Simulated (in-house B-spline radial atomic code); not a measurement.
**At²⁷⁺: excited configurations in jj coupling**

Wanted: excitation energies of At²⁷⁺ as differences of total energies (ΔSCF).

The numbers are computed with in-house B-spline radial atomic code version 1 (Dirac-Hartree-Fock, average of configuration, Fermi nucleus, basis-set limit), except any that are marked as measured or tabulated.

## 1. What is computed

- element: astatine (Z = 85)
- charge: +27
- electrons: 58
- configuration: 1s2 2s2 2p6 3s2 3p6 3d10 4s2 4p6 4d10 4f-6 4f+6
- Hamiltonian: Dirac-Coulomb
- nucleus: Fermi, rms radius 5.539 fm

In configurations, a minus sign after the shell means j = l − 1/2 and a plus sign j = l + 1/2; the count of electrons follows.

Settings of the run:

```ini
Z = 85
electrons = 58.0
configuration = 1s2 2s2 2p6 3s2 3p6 3d10 4s2 4p6 4d10 4f-6 4f+6
hamiltonian = dirac
method = hf
spin_polarised = False
nucleus = fermi
rms_radius = 5.539118752509976
mass_number = 210
atomic_mass = 209.987147423
speed_of_light = 137.035999084
```

This reference run was done before. Its total energy is -22584.157141 hartree, and its levels are (the highest eight at most):

```
orbital  occupation  energy (eV)  <r> (bohr)
  3d5/2           6     -3599.23      0.1545
  4s1/2           2     -1806.68      0.3587
  4p1/2           2     -1667.88      0.3580
  4p3/2           4     -1509.41      0.3886
  4d3/2           4     -1284.71      0.3861
  4d5/2           6     -1250.03      0.3959
  4f5/2           6      -959.58      0.3833
  4f7/2           6      -950.53      0.3880
```

## 2. 1s2 2s2 2p6 3s2 3p6 3d10 4s2 4p6 4d10 4f-4 4f+7 7g-1

Settings: those of step 1 with these lines changed.

```diff
@@ -2,3 +2,3 @@
 electrons = 58.0
-configuration = 1s2 2s2 2p6 3s2 3p6 3d10 4s2 4p6 4d10 4f-6 4f+6
+configuration = 1s2 2s2 2p6 3s2 3p6 3d10 4s2 4p6 4d10 4f-4 4f+7 7g-1
 hamiltonian = dirac
```

Main fields of the result record, rounded:

```text
{
  "status": "converged",
  "iterations": 9,
  "energy [hartree]": {"total": -22557.0946995, "kinetic": 26627.4484131, "nuclear": -55600.0123047, "coulomb": 6787.2498186, "exact_exchange": -371.780626402},
  "breit [hartree]": {"gaunt": 31.24916, "retardation": -3.300594, "frequency_dependence": -0.6732023},
  "qed [hartree]": {"self_energy": 24.23172, "uehling": -5.39509, "wichmann_kroll": 0.2605206},
  "recoil [hartree]": 0.03500464,
  "total_with_corrections [hartree]": -22510.6871761,
  "orbitals [hartree, bohr; first row names the columns]": [
    ["name", "occ", "eps", "<r>"],
    ["1s1/2", 2.0, -3573.1199, 0.015288],
    ["2s1/2", 2.0, -678.51389, 0.063546],
    ["2p1/2", 2.0, -652.63669, 0.052017],
    ["2p3/2", 4.0, -556.89937, 0.06127],
    ["3s1/2", 2.0, -190.88345, 0.16479],
    ["3p1/2", 2.0, -179.22354, 0.15562],
    ["3p3/2", 4.0, -157.34335, 0.17224],
    ["3d3/2", 4.0, -138.6009, 0.14937],
    ["3d5/2", 6.0, -134.11181, 0.15447],
    ["4s1/2", 2.0, -67.864066, 0.35737],
    ["4p1/2", 2.0, -62.654583, 0.35661],
    ["4p3/2", 4.0, -56.915622, 0.38658],
    ["4d3/2", 4.0, -48.4121, 0.38385],
    ["4d5/2", 6.0, -47.426875, 0.39289],
    ["4f5/2", 4.0, -36.659433, 0.37875],
    ["4f7/2", 7.0, -36.423404, 0.38289],
    ["7g7/2", 1.0, -8.3142851, 2.1471]
  ],
  "sum_r [bohr^k]": {"-1": 654.1943, "1": 16.57013, "2": 10.66085},
  "energy_minus_base [hartree]": 27.0624414,
  "energy_minus_base_with_corrections [hartree]": 27.0470682
}
```

Wall time 1.2 s (1 thread, shared host).

energy_minus_base is the energy less that of the reference run.

## 3. 1s2 2s2 2p6 3s2 3p6 3d10 4s2 4p6 4d-3 4d+6 4f-4 4f+8 5f-1

Settings: those of step 2 with these lines changed.

```diff
@@ -2,3 +2,3 @@
 electrons = 58.0
-configuration = 1s2 2s2 2p6 3s2 3p6 3d10 4s2 4p6 4d10 4f-4 4f+7 7g-1
+configuration = 1s2 2s2 2p6 3s2 3p6 3d10 4s2 4p6 4d-3 4d+6 4f-4 4f+8 5f-1
 hamiltonian = dirac
```

From the record:

```text
{
  "status": "converged",
  "iterations": 9,
  "energy [hartree]": {"total": -22556.4663423, "kinetic": 26623.9788112, "nuclear": -55632.6574614, "coulomb": 6823.5023066, "exact_exchange": -371.289998661},
  "breit [hartree]": {"gaunt": 31.20096, "retardation": -3.295166, "frequency_dependence": -0.6735047},
  "qed [hartree]": {"self_energy": 24.23301, "uehling": -5.395279, "wichmann_kroll": 0.2605295},
  "recoil [hartree]": 0.03500142,
  "total_with_corrections [hartree]": -22510.1007886,
  "orbitals [hartree, bohr; first row names the columns]": [
    ["name", "occ", "eps", "<r>"],
    ["1s1/2", 2.0, -3572.7393, 0.015288],
    ["2s1/2", 2.0, -678.02505, 0.063537],
    ["2p1/2", 2.0, -652.14834, 0.052007],
    ["2p3/2", 4.0, -556.43081, 0.061259],
    ["3s1/2", 2.0, -190.16827, 0.16476],
    ["3p1/2", 2.0, -178.50424, 0.15557],
    ["3p3/2", 4.0, -156.64369, 0.17222],
    ["3d3/2", 4.0, -137.85504, 0.14951],
    ["3d5/2", 6.0, -133.45677, 0.15446],
    ["4s1/2", 2.0, -67.15157, 0.35764],
    ["4p1/2", 2.0, -61.782532, 0.35695],
    ["4p3/2", 4.0, -56.268045, 0.38696],
    ["4d3/2", 3.0, -47.729079, 0.38426],
    ["4d5/2", 6.0, -46.853474, 0.39329],
    ["4f5/2", 4.0, -35.876942, 0.37941],
    ["4f7/2", 8.0, -35.773831, 0.38399],
    ["5f5/2", 1.0, -19.677884, 0.86073]
  ],
  "sum_r [bohr^k]": {"-1": 654.5783, "1": 15.30094, "2": 6.25985},
  "energy_minus_base [hartree]": 27.6907986,
  "energy_minus_base_with_corrections [hartree]": 27.6334557
}
```

Run time: 0.92 s. Hardware: 1 thread, shared host.

## 4. Configuration 1s2 2s2 2p6 3s2 3p6 3d10 4s2 4p6 4d10 4f-4 4f+7 6g+1

Settings: those of step 3 with these lines changed.

```diff
@@ -2,3 +2,3 @@
 electrons = 58.0
-configuration = 1s2 2s2 2p6 3s2 3p6 3d10 4s2 4p6 4d-3 4d+6 4f-4 4f+8 5f-1
+configuration = 1s2 2s2 2p6 3s2 3p6 3d10 4s2 4p6 4d10 4f-4 4f+7 6g+1
 hamiltonian = dirac
```

From the record:

```text
{
  "status": "converged",
  "iterations": 9,
  "energy [hartree]": {"total": -22560.1231882, "kinetic": 26630.4609082, "nuclear": -55618.6324003, "coulomb": 6799.89212902, "exact_exchange": -371.843825227},
  "breit [hartree]": {"gaunt": 31.24885, "retardation": -3.300684, "frequency_dependence": -0.6731963},
  "qed [hartree]": {"self_energy": 24.23174, "uehling": -5.395088, "wichmann_kroll": 0.2605206},
  "recoil [hartree]": 0.03500526,
  "total_with_corrections [hartree]": -22513.7160425,
  "orbitals [hartree, bohr; first row names the columns]": [
    ["name", "occ", "eps", "<r>"],
    ["1s1/2", 2.0, -3572.9008, 0.015288],
    ["2s1/2", 2.0, -678.29429, 0.063546],
    ["2p1/2", 2.0, -652.41728, 0.052017],
    ["2p3/2", 4.0, -556.67973, 0.06127],
    ["3s1/2", 2.0, -190.66191, 0.16479],
    ["3p1/2", 2.0, -179.00215, 0.15562],
    ["3p3/2", 4.0, -157.12164, 0.17223],
    ["3d3/2", 4.0, -138.37959, 0.14937],
    ["3d5/2", 6.0, -133.89044, 0.15447],
    ["4s1/2", 2.0, -67.640926, 0.35739],
    ["4p1/2", 2.0, -62.428991, 0.35662],
    ["4p3/2", 4.0, -56.695277, 0.38663],
    ["4d3/2", 4.0, -48.185268, 0.38388],
    ["4d5/2", 6.0, -47.209714, 0.39298],
    ["4f5/2", 4.0, -36.430156, 0.37882],
    ["4f7/2", 7.0, -36.210205, 0.38307],
    ["6g9/2", 1.0, -11.343229, 1.4687]
  ],
  "sum_r [bohr^k]": {"-1": 654.4133, "1": 15.8943, "2": 7.865245},
  "energy_minus_base [hartree]": 24.0339526,
  "energy_minus_base_with_corrections [hartree]": 24.0182017
}
```

It took 1.2 s on 1 thread, shared host.

Radial density 4πr²n(r) and radial functions P(r) = rR(r):

```
r (bohr)      4πr²n   4f7/2    6g9/2
 0.00159      28.45  0.0000   0.0000
 0.00244      48.27  0.0000   0.0000
 0.00373      75.49  0.0000   0.0000
 0.00571      105.5  0.0000   0.0000
 0.00873      125.0  0.0001   0.0000
  0.0134      121.8  0.0006   0.0000
  0.0204      111.3  0.0029   0.0000
  0.0313      133.6  0.0130   0.0001
  0.0478      160.7  0.0509   0.0005
  0.0732      132.4  0.1750   0.0030
   0.112      144.3  0.4930   0.0150
   0.171      125.6  1.0612   0.0624
   0.262      86.38  1.6189   0.2074
   0.401      85.75  1.5647   0.5020
   0.613      19.19  0.8326   0.7416
   0.938     0.5771  0.1819   0.1533
    1.44     0.8887  0.0092  -0.9421
    2.20     0.2719  0.0000  -0.5214
    3.36  0.0009996  0.0000  -0.0316
    5.14  8.012e-09  0.0000  -0.0001
```

On the record's full grid the radial density has clear maxima near r = 0.011, 0.048, 0.14, 0.32, 1.4 bohr.

## 5. Run with 1s2 2s2 2p6 3s2 3p6 3d10 4s2 4p6 4d10 4f-6 4f+5 7p-1

Settings: those of step 4 with these lines changed.

```diff
@@ -2,3 +2,3 @@
 electrons = 58.0
-configuration = 1s2 2s2 2p6 3s2 3p6 3d10 4s2 4p6 4d10 4f-4 4f+7 6g+1
+configuration = 1s2 2s2 2p6 3s2 3p6 3d10 4s2 4p6 4d10 4f-6 4f+5 7p-1
 hamiltonian = dirac
```

From the record:

```text
{
  "status": "converged",
  "iterations": 9,
  "energy [hartree]": {"total": -22561.3210587, "kinetic": 26634.0937648, "nuclear": -55618.6627654, "coulomb": 6795.68611313, "exact_exchange": -372.438171156},
  "breit [hartree]": {"gaunt": 31.28016, "retardation": -3.301941, "frequency_dependence": -0.672765},
  "qed [hartree]": {"self_energy": 24.23027, "uehling": -5.395221, "wichmann_kroll": 0.260529},
  "recoil [hartree]": 0.03500167,
  "total_with_corrections [hartree]": -22514.8850251,
  "orbitals [hartree, bohr; first row names the columns]": [
    ["name", "occ", "eps", "<r>"],
    ["1s1/2", 2.0, -3572.9093, 0.015288],
    ["2s1/2", 2.0, -678.32741, 0.063547],
    ["2p1/2", 2.0, -652.45314, 0.052018],
    ["2p3/2", 4.0, -556.70939, 0.061271],
    ["3s1/2", 2.0, -190.72897, 0.16481],
    ["3p1/2", 2.0, -179.14783, 0.15569],
    ["3p3/2", 4.0, -157.14434, 0.17222],
    ["3d3/2", 4.0, -138.58252, 0.14955],
    ["3d5/2", 6.0, -133.85519, 0.15438],
    ["4s1/2", 2.0, -67.756193, 0.35745],
    ["4p1/2", 2.0, -62.680874, 0.35656],
    ["4p3/2", 4.0, -56.751942, 0.38676],
    ["4d3/2", 4.0, -48.543809, 0.38353],
    ["4d5/2", 6.0, -47.166167, 0.39337],
    ["4f5/2", 6.0, -36.627918, 0.37866],
    ["4f7/2", 5.0, -36.257035, 0.38337],
    ["7p1/2", 1.0, -11.956792, 1.735]
  ],
  "sum_r [bohr^k]": {"-1": 654.4137, "1": 16.15437, "2": 8.756014},
  "energy_minus_base [hartree]": 22.8360822,
  "energy_minus_base_with_corrections [hartree]": 22.8492192
}
```

It took 0.93 s on 1 thread, shared host.

## 6. Configuration 1s2 2s2 2p6 3s2 3p6 3d10 4s2 4p6 4d10 4f-4 4f+7 6d+1

Settings: those of step 5 with these lines changed.

```diff
@@ -2,3 +2,3 @@
 electrons = 58.0
-configuration = 1s2 2s2 2p6 3s2 3p6 3d10 4s2 4p6 4d10 4f-6 4f+5 7p-1
+configuration = 1s2 2s2 2p6 3s2 3p6 3d10 4s2 4p6 4d10 4f-4 4f+7 6d+1
 hamiltonian = dirac
```

From the record:

```text
{
  "status": "converged",
  "iterations": 9,
  "energy [hartree]": {"total": -22563.8261416, "kinetic": 26634.1661811, "nuclear": -55631.3296695, "coulomb": 6805.20355686, "exact_exchange": -371.866210074},
  "breit [hartree]": {"gaunt": 31.25519, "retardation": -3.301871, "frequency_dependence": -0.673227},
  "qed [hartree]": {"self_energy": 24.23163, "uehling": -5.395011, "wichmann_kroll": 0.2605168},
  "recoil [hartree]": 0.0350091,
  "total_with_corrections [hartree]": -22517.4139105,
  "orbitals [hartree, bohr; first row names the columns]": [
    ["name", "occ", "eps", "<r>"],
    ["1s1/2", 2.0, -3572.7492, 0.015288],
    ["2s1/2", 2.0, -678.15142, 0.063547],
    ["2p1/2", 2.0, -652.26871, 0.052018],
    ["2p3/2", 4.0, -556.53849, 0.061272],
    ["3s1/2", 2.0, -190.55584, 0.1648],
    ["3p1/2", 2.0, -178.89233, 0.15564],
    ["3p3/2", 4.0, -157.01835, 0.17226],
    ["3d3/2", 4.0, -138.26599, 0.14939],
    ["3d5/2", 6.0, -133.78336, 0.15449],
    ["4s1/2", 2.0, -67.575894, 0.35745],
    ["4p1/2", 2.0, -62.363122, 0.3567],
    ["4p3/2", 4.0, -56.632156, 0.3867],
    ["4d3/2", 4.0, -48.12131, 0.384],
    ["4d5/2", 6.0, -47.147809, 0.39301],
    ["4f5/2", 4.0, -36.36542, 0.37901],
    ["4f7/2", 7.0, -36.139288, 0.38318],
    ["6d5/2", 1.0, -15.046907, 1.3081]
  ],
  "sum_r [bohr^k]": {"-1": 654.5627, "1": 15.73676, "2": 7.326613},
  "energy_minus_base [hartree]": 20.3309993,
  "energy_minus_base_with_corrections [hartree]": 20.3203338
}
```

Run time: 1 s. Hardware: 1 thread, shared host.

## 7. Configuration 1s2 2s2 2p6 3s2 3p6 3d10 4s2 4p6 4d10 4f-4 4f+8

Settings: those of step 6 with these lines changed.

```diff
@@ -2,3 +2,3 @@
 electrons = 58.0
-configuration = 1s2 2s2 2p6 3s2 3p6 3d10 4s2 4p6 4d10 4f-4 4f+7 6d+1
+configuration = 1s2 2s2 2p6 3s2 3p6 3d10 4s2 4p6 4d10 4f-4 4f+8
 hamiltonian = dirac
```

From the record:

```text
{
  "status": "converged",
  "iterations": 9,
  "energy [hartree]": {"total": -22583.6467074, "kinetic": 26652.6953892, "nuclear": -55740.4901977, "coulomb": 6879.91879403, "exact_exchange": -375.770692926},
  "breit [hartree]": {"gaunt": 31.25204, "retardation": -3.30115, "frequency_dependence": -0.6728622},
  "qed [hartree]": {"self_energy": 24.22924, "uehling": -5.394672, "wichmann_kroll": 0.2605003},
  "recoil [hartree]": 0.03499112,
  "total_with_corrections [hartree]": -22537.2386176,
  "orbitals [hartree, bohr; first row names the columns]": [
    ["name", "occ", "eps", "<r>"],
    ["1s1/2", 2.0, -3571.4534, 0.015288],
    ["2s1/2", 2.0, -676.80147, 0.063544],
    ["2p1/2", 2.0, -650.9342, 0.052015],
    ["2p3/2", 4.0, -555.1887, 0.061268],
    ["3s1/2", 2.0, -189.14841, 0.16483],
    ["3p1/2", 2.0, -177.47447, 0.15565],
    ["3p3/2", 4.0, -155.6287, 0.17231],
    ["3d3/2", 4.0, -136.84662, 0.1494],
    ["3d5/2", 6.0, -132.40607, 0.15457],
    ["4s1/2", 2.0, -66.410955, 0.35861],
    ["4p1/2", 2.0, -61.180673, 0.35805],
    ["4p3/2", 4.0, -55.542515, 0.38843],
    ["4d3/2", 4.0, -46.98804, 0.38642],
    ["4d5/2", 6.0, -46.106804, 0.3955],
    ["4f5/2", 4.0, -35.198594, 0.38342],
    ["4f7/2", 8.0, -35.005196, 0.3876]
  ],
  "sum_r [bohr^k]": {"-1": 655.847, "1": 14.9022, "2": 5.663826},
  "energy_minus_base [hartree]": 0.510433529,
  "energy_minus_base_with_corrections [hartree]": 0.495626734
}
```

Run time: 0.76 s. Hardware: 1 thread, shared host.

## 8. The excitation energies

| net move | configuration | energy above the reference (eV) | with Breit, QED, recoil (eV) | largest <r> (bohr) |
| --- | --- | --- | --- | --- |
| 2×4f5/2 → 2×4f7/2 | 1s2 2s2 2p6 3s2 3p6 3d10 4s2 4p6 4d10 4f-4 4f+8 | 13.890 | 13.487 | 0.396 |
| 2×4f5/2 → 4f7/2, 6d5/2 | 1s2 2s2 2p6 3s2 3p6 3d10 4s2 4p6 4d10 4f-4 4f+7 6d+1 | 553.23 | 552.94 | 1.31 |
| 4f7/2 → 7p1/2 | 1s2 2s2 2p6 3s2 3p6 3d10 4s2 4p6 4d10 4f-6 4f+5 7p-1 | 621.40 | 621.76 | 1.74 |
| 2×4f5/2 → 4f7/2, 6g9/2 | 1s2 2s2 2p6 3s2 3p6 3d10 4s2 4p6 4d10 4f-4 4f+7 6g+1 | 654.00 | 653.57 | 1.47 |
| 2×4f5/2 → 4f7/2, 7g7/2 | 1s2 2s2 2p6 3s2 3p6 3d10 4s2 4p6 4d10 4f-4 4f+7 7g-1 | 736.41 | 735.99 | 2.15 |
| 4d3/2, 2×4f5/2 → 2×4f7/2, 5f5/2 | 1s2 2s2 2p6 3s2 3p6 3d10 4s2 4p6 4d-3 4d+6 4f-4 4f+8 5f-1 | 753.51 | 751.94 | 0.861 |

**Reading.** The lowest of them is 2×4f5/2 → 2×4f7/2 at 13.890 eV and the highest 4d3/2, 2×4f5/2 → 2×4f7/2, 5f5/2 at 753.51 eV. Two partly filled shells share a symmetry and can mix in the average, which may lower the energy, for: 4d3/2, 2×4f5/2 → 2×4f7/2, 5f5/2. These are averages over configurations, without correlation, not spectroscopic levels.
